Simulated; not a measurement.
# Be2TeO: how the settings move a single-point run, part 2 of 2

Aim: see which settings change the result for Be2TeO, by how much, and at what cost. The cell is built on a prototype (ordering on zincblende) and needn't be the phase found in nature.

Reference level DFT, PBE, plane waves, PAW. Earlier steps stand in the parts before.

**7. Variant: mp_grid.grid [8, 8, 1]**

Input file input.yaml:

```yaml
crystal:
  lattice:
    - [1.742311013, 1.0059237324, 5.5594087155]
    - [-1.742311013, 1.0059237324, 5.5594087155]
    - [0.0, -2.0118474648, 5.5594087155]
  atoms:
    - { symbol: O, position: [0.0041524305, 0.0041524305, 0.0041524305] }
    - { symbol: Te, position: [0.5013081316, 0.5013081316, 0.5013081316] }
    - { symbol: Be, position: [0.645795159, 0.645795159, 0.645795159] }
    - { symbol: Be, position: [0.0987442789, 0.0987442789, 0.0987442789] }
kpoints:
  mp_grid: { grid: [8, 8, 1] }
hamiltonian:
  xc: pbe
scf:
  occupations: { method: fermi_dirac, width: 0.02 }
  n_extra_bands: 5
output:
  forces: true
  stress: true
  eigenvalues: true
```

Run with:

```
$ dft run input.yaml --threads 4 --pin off --max-ram 3686MiB --backend cpu --events-out ev --progress --plain --runs-dir out
```

The log of the run, shortened:

```text
Warning: crystal.symmetry: narrowed to the stabiliser of the k-point mesh — unitary ops 6 → 2; excluded 4 operations that carry a point of the 8×8×1 mesh (shift [0, 0, 0]) off the mesh (the run samples exactly the mesh kpoints.mp_grid names, as under crystal.symmetry.detect: false, and [...]
Warning: RAYON_NUM_THREADS=4 ignored (pool sized by the plan → 4); use --threads N
[...]
scf.n_extra_bands = 5 over 13 filled bands (N_el = 26.0): the run solves 18 bands
[...]
Pseudopotentials: kind: paw
Pseudopotential: O, paw, valence charge 6, recommended cutoff 420 eV (normal), O.paw
Pseudopotential: Te, paw, valence charge 16, recommended cutoff 420 eV (normal), Te.paw
Pseudopotential: Be, paw, valence charge 2, recommended cutoff 420 eV (normal), Be.paw
Functional definition: PBE
[...]
Crystal: 4 atoms, lattice volume = 58.462 Å³
Basis set: ecut = 420 eV, 1129 PW (Γ), FFT grids on a1−a3, a2−a3, a3, exchange–correlation on 48×48×80 points (8 copies of the dense FFT grid, shifted against one another)
[...]
SCF iter   8: F=-7733.618573 eV  HF=-7733.618573 eV  |F-HF|=1.56e-8  |Δ(HF+E_count)|=   2.27e-7  Δρ=5.88e-6  dr2=3.18e-8  ethr=3.85e-10  ⟨swp⟩=6.5  Hψ=1665  notcnv=0
[...]
SCF converged after 8 iterations
Free energy (F): -7733.618573 eV
[...]
E sigma→0 (E₀):  -7733.616668 eV
Entropy (-TS):   -0.003810 eV (-0.952 meV/atom)
Fermi energy:    8.875534 eV
[...]
--- Forces (eV/Å), atoms counted from 1 ---
  atom   1  O      0.00000000    -0.14443831    -0.05913535
  atom   2  Te     0.00000000     0.01396417     0.36139968
  atom   3  Be     0.00000000    -0.03810137     0.24330041
  atom   4  Be     0.00000000     0.16856300    -0.54562570
[...]
--- Stress (GPa, compression-positive) ---
        1.074778      -0.000000       0.000000
       -0.000000      -0.397633       0.108654
        0.000000       0.108665       0.937333
  P = ⅓ Tr σ = 0.5382 GPa (5.382 kbar)
--- Band table (eV; the first three rows and the last of 21) ---
  k-point 0: bands = ["-28.1572", "-28.1543", "-28.1355", "-28.1235", "-28.1223", "-10.9950", "-4.7161", "1.3544", "4.0778", "4.0907", "5.6697", "8.2976", "9.3896", "9.4110", "13.6674", "13.6706", "14.0622", "14.3365"]
[...]
```

It took 0.49 s on 4 threads of Intel Xeon 6975P-C (Granite Rapids), shared host; peak memory 0.41 GiB.

Changing the k-point mesh moves the energy by -21.1 meV/atom, and the pressure goes from 1.0 to 0.5 GPa and the largest force goes from 0.20 to 0.57 eV/Å. The energy is not variational in the mesh, so the sign tells nothing.

**8. A further run, with the input changed**

Input file input.yaml:

```yaml
crystal:
  lattice:
    - [1.742311013, 1.0059237324, 5.5594087155]
    - [-1.742311013, 1.0059237324, 5.5594087155]
    - [0.0, -2.0118474648, 5.5594087155]
  atoms:
    - { symbol: O, position: [0.0041524305, 0.0041524305, 0.0041524305] }
    - { symbol: Te, position: [0.5013081316, 0.5013081316, 0.5013081316] }
    - { symbol: Be, position: [0.645795159, 0.645795159, 0.645795159] }
    - { symbol: Be, position: [0.0987442789, 0.0987442789, 0.0987442789] }
kpoints:
  mp_grid: { grid: [6, 6, 6] }
hamiltonian:
  xc: pbe
scf:
  occupations: { method: fermi_dirac, width: 0.02 }
  n_extra_bands: 5
  convergence: { dr2_threshold: 0.0001 }
  max_iter: 55
output:
  forces: true
  stress: true
  eigenvalues: true
```

Run with:

```
$ dft run input.yaml --threads 4 --pin off --max-ram 3686MiB --backend cpu --events-out ev --progress --plain --runs-dir out
```

The log of the run, shortened:

```text
Warning: scf.convergence.dr2_threshold = 1e-4 eV is looser than this run's default, which is 1e-7 eV or tighter. The error in the forces grows as the threshold's square root, so leave the key out unless less accurate forces are enough
Warning: output.stress: scf.convergence.dr2_threshold = 1e-4 eV is looser than the 4e-10 eV advised for a printed stress (1e-10 eV for each atom of the cell: 4). What an SCF threshold leaves in a stress goes as its square root, and in the free energy as the threshold itself, and one [...]
Warning: RAYON_NUM_THREADS=4 ignored (pool sized by the plan → 4); use --threads N
[...]
scf.n_extra_bands = 5 over 13 filled bands (N_el = 26.0): the run solves 18 bands
[...]
[... 5 set-up lines as earlier in the session ...]
[...]
Crystal: 4 atoms, lattice volume = 58.462 Å³
[...]
k-points: 32 of 216 (time reversal used)
[...]
SCF iter   1: F=—  HF=-7733.534468 eV  |F-HF|=—  |Δ(HF+E_count)|=         —  Δρ=2.53e-3  dr2=6.15e-3  ethr=1.77e-3  ⟨swp⟩=6.3  Hψ=3391  notcnv=0
[...]
SCF iter   6: F=-7733.534051 eV  HF=-7733.534052 eV  |F-HF|=2.90e-7  |Δ(HF+E_count)|=   2.06e-6  Δρ=2.08e-5  dr2=4.92e-7  ethr=1.41e-8  ⟨swp⟩=5.0  Hψ=2438  notcnv=0
[...]
SCF converged after 6 iterations
Free energy (F): -7733.534051 eV
[...]
E sigma→0 (E₀):  -7733.533453 eV
Entropy (-TS):   -0.001197 eV (-0.299 meV/atom)
Fermi energy:    9.238350 eV
[...]
--- Forces (eV/Å), atoms counted from 1 ---
  atom   1  O     -0.00000000     0.00000000    -0.18768402
  atom   2  Te    -0.00000000    -0.00000000     0.10885623
  atom   3  Be    -0.00000000    -0.00000000     0.20241546
  atom   4  Be     0.00000000     0.00000000    -0.12450410
[...]
--- Stress (GPa, compression-positive) ---
        0.306977       0.000000       0.000000
        0.000000       0.306977       0.000000
        0.000000       0.000000       2.345644
  P = ⅓ Tr σ = 0.9865 GPa (9.865 kbar)
--- Band table (eV; the first three rows and the last of 32) ---
  k-point 0: bands = ["-28.0760", "-28.0574", "-28.0574", "-28.0289", "-28.0289", "-10.9902", "-4.6473", "1.3491", "4.0922", "4.0922", "5.6782", "8.2757", "9.4723", "9.4723", "13.6910", "13.6910", "14.0948", "14.3189"]
[...]
```

Run time: 0.6 s. Hardware: 4 threads of Intel Xeon 6975P-C (Granite Rapids), shared host; peak memory 0.42 GiB.

**9. Can this result be trusted?**

The run converged and reported no error, with warnings (force scf threshold loose, stress scf threshold loose). Its log warns: «scf.convergence.dr2_threshold = 1e-4 eV is looser than this run's default, which is 1e-7 eV or tighter. The error in the forces grows as the threshold's square root ...»

The threshold asked is loose, but the program put off the close and ended at dr2 = 4.9e-7, so little accuracy was lost here.

The way back: delete scf.convergence.dr2_threshold (the default then holds).

Same state: the changed convergence setting leaves the energy within 0.5 meV/atom. Cost: 6 SCF cycles against 7.

**10. Variant: ecutwfc 300**

Input file input.yaml:

```yaml
crystal:
  lattice:
    - [1.742311013, 1.0059237324, 5.5594087155]
    - [-1.742311013, 1.0059237324, 5.5594087155]
    - [0.0, -2.0118474648, 5.5594087155]
  atoms:
    - { symbol: O, position: [0.0041524305, 0.0041524305, 0.0041524305] }
    - { symbol: Te, position: [0.5013081316, 0.5013081316, 0.5013081316] }
    - { symbol: Be, position: [0.645795159, 0.645795159, 0.645795159] }
    - { symbol: Be, position: [0.0987442789, 0.0987442789, 0.0987442789] }
kpoints:
  mp_grid: { grid: [6, 6, 6] }
hamiltonian:
  xc: pbe
scf:
  occupations: { method: fermi_dirac, width: 0.02 }
  n_extra_bands: 5
output:
  forces: true
  stress: true
  eigenvalues: true
basis:
  ecutwfc: 300
```

Run with:

```
$ dft run input.yaml --threads 4 --pin off --max-ram 3686MiB --backend cpu --events-out ev --progress --plain --runs-dir out
```

The log of the run, shortened:

```text
Warning: basis.ecutwfc = 300 eV is below the records' recommended 420 eV, and the density's cutoff is lower with it unless basis.ecutrho_ratio is high enough to keep the records' density cutoff: compare with a run at a higher cutoff
Warning: RAYON_NUM_THREADS=4 ignored (pool sized by the plan → 4); use --threads N
[...]
scf.n_extra_bands = 5 over 13 filled bands (N_el = 26.0): the run solves 18 bands
[...]
[... 5 set-up lines as earlier in the session ...]
[...]
Crystal: 4 atoms, lattice volume = 58.462 Å³
Basis set: ecut = 300 eV, 675 PW (Γ), FFT grids on a1−a3, a2−a3, a3, exchange–correlation on 40×40×72 points (8 copies of the dense FFT grid, shifted against one another)
[...]
SCF iter   7: F=-7733.015163 eV  HF=-7733.015163 eV  |F-HF|=1.74e-9  |Δ(HF+E_count)|=   1.15e-7  Δρ=2.34e-6  dr2=3.47e-9  ethr=3.68e-10  ⟨swp⟩=2.6  Hψ=1901  notcnv=0
[...]
SCF converged after 7 iterations
Free energy (F): -7733.015163 eV
[...]
E sigma→0 (E₀):  -7733.014590 eV
Entropy (-TS):   -0.001146 eV (-0.287 meV/atom)
Fermi energy:    9.227988 eV
[...]
--- Forces (eV/Å), atoms counted from 1 ---
  atom   1  O     -0.00000000     0.00000000    -0.17511022
  atom   2  Te    -0.00000000    -0.00000000     0.11685444
  atom   3  Be    -0.00000000    -0.00000000     0.19938647
  atom   4  Be     0.00000000     0.00000000    -0.14110014
[...]
--- Stress (GPa, compression-positive) ---
        0.432437       0.000000       0.000000
        0.000000       0.432437       0.000000
        0.000000       0.000000       2.523674
  P = ⅓ Tr σ = 1.1295 GPa (11.295 kbar)
--- Band table (eV; the first three rows and the last of 32) ---
  k-point 0: bands = ["-28.1386", "-28.1205", "-28.1205", "-28.0922", "-28.0922", "-11.0714", "-4.6565", "1.3506", "4.1053", "4.1053", "5.6837", "8.2599", "9.4707", "9.4707", "13.6972", "13.6972", "14.0971", "14.3286"]
[...]
```

It took 0.48 s on 4 threads of Intel Xeon 6975P-C (Granite Rapids), shared host; peak memory 0.39 GiB.

Changing the cutoff moves the energy by +129.7 meV/atom. The lower cutoff gives the higher energy: the smaller basis describes the state less well. The log warns that the cutoff is under what these potentials recommend, so the shift is basis error.

**11. All runs together**

This closing draws on all 2 parts.

```tsv
run	ending	energy change	pressure (GPa)	gap (eV)	force (eV/Å)	cycles	time
reference	converged	0	1.0	0.00	0.20	7	0.61 s
1: ecutwfc 200	converged	+3.50 eV/atom	1.2	0.00	1.07	9	0.39 s
2: spin_polarized true, initial_magnetization 6.0	converged	0.0 meV/atom	1.0	0.00	0.20	18	1.9 s
3: symmetry.detect false	converged	0.0 meV/atom	1.0	0.00	0.20	7	1.5 s
4: mp_grid.grid [8, 8, 1]	converged	-21.1 meV/atom	0.5	0.00	0.57	8	0.49 s
5: dr2_threshold 0.0001	converged	0.0 meV/atom	1.0	0.00	0.20	6	0.6 s
6: ecutwfc 300	converged	+129.7 meV/atom	1.1	0.00	0.20	7	0.48 s
```

Residual by cycle in the longest SCF loop of each run; runs are numbered as in the table. The quantity is the density residual dr2, in eV.

```tsv
cycle	reference	run 1	run 2	run 3	run 4	run 5	run 6
1	0.00615	2.62	36.8	0.00617	0.0176	0.00615	0.0237
3	0.00205	0.0113	2.55	0.00202	6.3e-4	0.00205	0.00104
4	8.0e-5	0.00111	1.23	8.0e-5	1.8e-4	7.9e-5	5.5e-4
6	4.7e-7	1.9e-5	0.0651	4.9e-7	1.1e-5	4.9e-7	9.6e-8
7	5.9e-8	2.6e-6	0.00419	5.9e-8	7.2e-7	-	3.5e-9
9	-	2.4e-8	8.9e-4	-	-	-	-
10	-	-	2.1e-4	-	-	-	-
12	-	-	3.9e-6	-	-	-	-
13	-	-	6.4e-7	-	-	-	-
15	-	-	1.4e-8	-	-	-	-
16	-	-	1.8e-9	-	-	-	-
18	-	-	8.4e-11	-	-	-	-
```

**Reading.** Of the converged runs whose energies compare with the reference's, «ecutwfc 200» moves the energy most (+3.50 eV/atom). Runs 1 and 6 ran under the cutoff that the potentials recommend, as the log warns, so basis error is mixed into their values, and swamps them where the cutoff is far short.
